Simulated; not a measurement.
A first try at the interaction energy of a dimer with the counterpoise correction of Br2, using the program's Python interface.

Script `run_dimer.py`:
```python
import dft as az
import numpy as np

FIRST = [
    ("Br", (0.0, 0.0, -1.115)),
    ("Br", (0.0, 0.0, 1.115)),
]
SECOND = [
    ("Br", (-1.1315, 2.5115, -2.2132)),
    ("Br", (-1.8871, 2.4789, -0.1154)),
]

def energy(atoms, ghosts=()):
    molecule = az.Crystal.molecule()
    for symbol, xyz in atoms:
        molecule = molecule.atom(symbol, xyz)
    calc = (
        molecule.calculation()
        .basis(gaussian="def2-SVP")
        .correlation("MP2")
        .hubbard("Br", "p", u_eff=4.0)
    )
    deck = calc.input()
    if ghosts:
        deck = deck.set(az.key.basis.gaussian.ghost_atoms, [{"symbol": s, "position_ang": list(xyz)} for s, xyz in ghosts])
    return az.Session.from_dict(deck).plan().execute().report["free_energy_ev"]


def main() -> None:
    direction = np.array([-0.4807, 0.7946, -0.3708])
    print("shift (A)   counterpoise-corrected interaction (kcal/mol)")
    for shift in (-0.3, 0.0, 0.4, 1.0, 2.0):
        moved = [(s, tuple(np.round(np.array(xyz) + shift * direction, 4))) for s, xyz in SECOND]
        gain = energy(FIRST + moved) - energy(FIRST, moved) - energy(moved, FIRST)
        print(f"{shift:8.2f} {23.060548 * gain:14.3f}")


if __name__ == "__main__":
    main()
```

```console
$ python run_dimer.py
shift (A)   counterpoise-corrected interaction (kcal/mol)
Traceback (most recent call last):
  File "run_dimer.py", line 39, in <module>
    main()
    ~~~~^^
  File "run_dimer.py", line 34, in main
    gain = energy(FIRST + moved) - energy(FIRST, moved) - energy(moved, FIRST)
           ~~~~~~^^^^^^^^^^^^^^^
  File "run_dimer.py", line 26, in energy
    return az.Session.from_dict(deck).plan().execute().report["free_energy_ev"]
           ~~~~~~~~~~~~~~~~~~~~^^^^^^
  ...
dft.RefusalError: invalid value for `basis.gaussian`: such a run doesn't read hamiltonian.hubbard; remove what it names
$ echo $?
1
```
(Library frames cut from the traceback.)

What is wrong, and how is it mended?

The fault: a Hubbard U isn't read in a Gaussian basis. The correction:

```diff
--- before
+++ after
@@ -20,3 +20,2 @@
         .correlation("MP2")
-        .hubbard("Br", "p", u_eff=4.0)
     )
```

After the fix:

```console
$ python run_dimer.py
shift (A)   counterpoise-corrected interaction (kcal/mol)
   -0.30         47.290
    0.00         17.662
    0.40          3.761
    1.00         -0.137
    2.00         -0.272
```

The dimer is a generated trial pose of unrelaxed monomers, not a minimum, so the figure is no binding energy, and the basis set is small. Wall time of the script: 88 s on 1 thread of Arm Neoverse V1, on a shared host, peak memory 0.68 GiB.

(Lines on the test bed's own set-up are left out of the output.)
